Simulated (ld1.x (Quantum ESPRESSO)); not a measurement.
**Pseudopotential generation for copper: RRKJ, BLYP**

Do these settings give a usable potential? It is generated, then checked for transferability, scattering, ghosts and hardness.

Program: ld1.x (Quantum ESPRESSO) 7.5. Reference atom: BLYP, scalar-relativistic, spherical and spin-unpolarised. All values are calculated.

**1. The atom and the settings**

Typed settings, in words:

```json
{
  "element": "copper (Cu, Z = 29)",
  "type": "norm-conserving RRKJ (Kleinman–Bylander form)",
  "frozen core": "[Ne] 3s2",
  "valence charge": "17",
  "reference configuration": "3p6 3d10 4s1 4p0",
  "partial waves": "4s (bound): rc 2.25 bohr; 3d (bound): rc 0.75 bohr; 3p (bound): rc 1.00 bohr",
  "local potential": "the p channel",
  "core correction": "Bessel-smoothed model core inside 0.40 bohr"
}
```

The outer shells as boxes (Hund's rule for the drawing; the calculation is spin-unpolarised):

```
[Ne] core
3s [↑↓]
3p [↑↓][↑↓][↑↓]
3d [↑↓][↑↓][↑↓][↑↓][↑↓]
4s [↑ ]
4p [  ][  ][  ]
```

An earlier all-electron run gives the scale for the radii.

All-electron outer shells of the reference configuration (BLYP, scalar-relativistic, ld1.x):

| shell | level (eV) | outermost node (bohr) | outermost maximum (bohr) |
| --- | --- | --- | --- |
| 2p | -917.44 | – | 0.16 |
| 3s | -114.50 | 0.29 | 0.61 |
| 3p | -72.02 | 0.26 | 0.62 |
| 3d | -5.01 | – | 0.60 |
| 4s | -4.65 | 0.89 | 2.27 |
| 4p | -0.72 | 0.97 | 3.65 |

**2. Generating the potential**

Cu.in reads:

```
 &input
   title='Cu', zed=29., rel=1, dft='BLYP', iswitch=3,
   config='[Ar] 3d10 4s1 4p0',
   nld=3, rlderiv=2.45, eminld=-7.0, emaxld=5.0, deld=0.02
 /
 &inputp
   pseudotype=2, tm=.false., rho0=0.01, lloc=1,
   nlcc=.true., new_core_ps=.true., rcore=0.40,
   file_pseudopw='Cu.UPF', file_wfcaegen='ae.wfc', file_wfcncgen='nc.wfc', file_beta='beta', file_chi='chi'
 /
3
4S  1  0   1.00   0.00  2.25  2.25  0.0
3D  3  2  10.00   0.00  0.75  0.75  0.0
3P  2  1   6.00   0.00  1.00  1.00  0.0
 &test
   configts(1)='3p6 3d10 4s1 4p0'
 /
```

On the command line:

```
$ ld1.x < Cu.in > Cu.out
```

What the program wrote to Cu.out (without the banner and most projector matrices):

```text
     Program LD1 v.7.5
     --------------------------- All-electron run ----------------------------

     Cu
     scalar relativistic calculation

     atomic number is 29.00
     dft =BLYP   lsd =0 sic =0 latt =0  beta=0.20 tr2=1.0E-14
     Exchange-correlation= BLYP
                           (   1   3   1   3   0   0   0)
     mesh =1199 r(mesh) = 100.25372 a.u. xmin = -7.00 dx = 0.01250
     1 Ry =  13.60569312 eV, c = 137.03599908

     n l     nl                  e(Ry)          e(Ha)          e(eV)
     1 0     1S 1( 2.00)      -650.7437      -325.3719     -8853.8191
     2 0     2S 1( 2.00)       -78.1070       -39.0535     -1062.6995
     2 1     2P 1( 6.00)       -67.4305       -33.7152      -917.4383
     3 0     3S 1( 2.00)        -8.4153        -4.2077      -114.4961
     3 1     3P 1( 6.00)        -5.2934        -2.6467       -72.0205
     3 2     3D 1(10.00)        -0.3681        -0.1840        -5.0076
     4 0     4S 1( 1.00)        -0.3418        -0.1709        -4.6507
     4 1     4P 1( 0.00)        -0.0529        -0.0265        -0.7204

     final scf error:  8.6E-15 reached in  39 iterations

     Etot =   -3310.422020 Ry,   -1655.211010 Ha,  -45040.586109 eV

     Ekin =    3359.841723 Ry,    1679.920861 Ha,   45712.975423 eV
     Encl =   -7970.068484 Ry,   -3985.034242 Ha, -108438.305958 eV
     Eh   =    1435.588578 Ry,     717.794289 Ha,   19532.177645 eV
     Exc  =    -135.783837 Ry,     -67.891919 Ha,   -1847.433219 eV

     normalization and overlap integrals

     s(1S/1S) =  1.000000  <r> =   0.0521  <r2> =    0.0037  r(max) =   0.0341
     s(2S/2S) =  1.000000  <r> =   0.2352  <r2> =    0.0653  r(max) =   0.1960
     s(2P/2P) =  1.000000  <r> =   0.2064  <r2> =    0.0523  r(max) =   0.1585
     s(3S/3S) =  1.000000  <r> =   0.7119  <r2> =    0.5864  r(max) =   0.6112
     s(3P/3P) =  1.000000  <r> =   0.7493  <r2> =    0.6651  r(max) =   0.6189
     s(3D/3D) =  1.000000  <r> =   1.0497  <r2> =    1.5847  r(max) =   0.6036
     s(4S/4S) =  1.000000  <r> =   2.9286  <r2> =   10.1594  r(max) =   2.2710
     s(4P/4P) =  1.000000  <r> =   5.2329  <r2> =   34.3368  r(max) =   3.6517

     ------------------------ End of All-electron run ------------------------

     --------------------- Generating NC pseudopotential ---------------------

      Generating local pot.: lloc=1, matching radius rcloc =   1.0000

      Computing core charge for nlcc:

       r > 0.40 : true rho core
      Core charge pseudized with two Bessel functions
      Integrated core pseudo-charge :   6.73

      Wfc   4S  rcut= 2.243  Estimated cut-off energy=        8.81 Ry
      Using 4 Bessel functions for this wfc, rho(0) = 0.010
      This function has    0 nodes for 0 < r <    2.243

      Wfc   3D  rcut= 0.747  Estimated cut-off energy=      414.43 Ry
      This function has    0 nodes for 0 < r <    0.747

     ------------------- End of pseudopotential generation -------------------

     [... the all-electron block is printed once more ...]


     Computing logarithmic derivative in   2.46323
     Computing logarithmic derivative in   2.46323
     Computing the partial wave expansion
     R is outside the sphere for l=    0 j= 0.00
       no projector for channel:   1
     R is outside the sphere for l=    2 j= 0.00

     ---------------------- Testing the pseudopotential ----------------------

     Cu
     scalar relativistic calculation

     atomic number is 29.00   valence charge is 17.00
     dft =BLYP   lsd =0 sic =0 latt =0  beta=0.20 tr2=1.0E-14
     mesh =1199 r(mesh) = 100.25372 xmin = -7.00 dx = 0.01250

     n l     nl             e AE (Ry)        e PS (Ry)    De AE-PS (Ry)
     2 1     3P   1( 6.00)       -5.29341       -5.29346        0.00005
     3 2     3D   1(10.00)       -0.36805       -0.36806        0.00000
     1 0     4S   1( 1.00)       -0.34182       -0.34182        0.00000
     3 1     4P   1( 0.00)       -0.05295       -0.05354        0.00059

     eps = 4.4E-15  iter = 18

     Etot =   -3310.422020 Ry,   -1655.211010 Ha,  -45040.586109 eV
     Etotps =  -326.829989 Ry,    -163.414994 Ha,   -4446.748530 eV

     Ekin =     233.095975 Ry,     116.547987 Ha,    3171.432303 eV
     Encl =    -715.954375 Ry,    -357.977187 Ha,   -9741.055516 eV
     Ehrt =     272.930153 Ry,     136.465076 Ha,    3713.403905 eV
     Ecxc =     -62.597028 Ry,     -31.298514 Ha,    -851.675960 eV
     (Ecc =     -25.373641 Ry,     -12.686820 Ha,    -345.225967 eV)
     Epseu=     -54.304713 Ry,     -27.152357 Ha,    -738.853262 eV

     ---------------------- End of pseudopotential test ----------------------
```

Run time: 1.1 s. Hardware: 1 thread, shared host. This counts the later configuration tests of the new file too.

Partial waves on a coarse radial grid (AE all-electron, PS pseudo):

```tsv
r (bohr)	3p AE	3p PS	3d AE	3d PS
0.113	-0.6501	0.1086	0.1341	0.0566
0.225	-0.2378	0.3905	0.4602	0.3370
0.338	0.5098	0.7455	0.7434	0.7227
0.450	1.0134	1.0442	0.9064	0.9532
0.563	1.2236	1.2068	0.9675	0.9941
0.675	1.2276	1.2176	0.9605	0.9626
0.788	1.1224	1.1205	0.9162	0.9162
0.900	0.9746	0.9745	0.8555	0.8555
1.013	0.8180	0.8180	0.7888	0.7888
1.125	0.6734	0.6734	0.7232	0.7232
1.238	0.5455	0.5455	0.6604	0.6604
1.350	0.4382	0.4382	0.6028	0.6028
1.463	0.3488	0.3488	0.5497	0.5497
1.575	0.2767	0.2767	0.5020	0.5020
1.688	0.2181	0.2181	0.4584	0.4584
1.800	0.1718	0.1718	0.4193	0.4193
1.913	0.1346	0.1346	0.3837	0.3837
2.025	0.1055	0.1055	0.3518	0.3518
2.138	0.0824	0.0824	0.3227	0.3227
2.250	0.0644	0.0644	0.2965	0.2965
2.363	0.0502	0.0502	0.2726	0.2726
2.475	0.0391	0.0391	0.2510	0.2510
2.588	0.0304	0.0304	0.2311	0.2311
2.700	0.0237	0.0237	0.2131	0.2131
2.813	0.0184	0.0184	0.1966	0.1966
2.925	0.0143	0.0143	0.1816	0.1816
```

(Continued in part 2 of 2.)
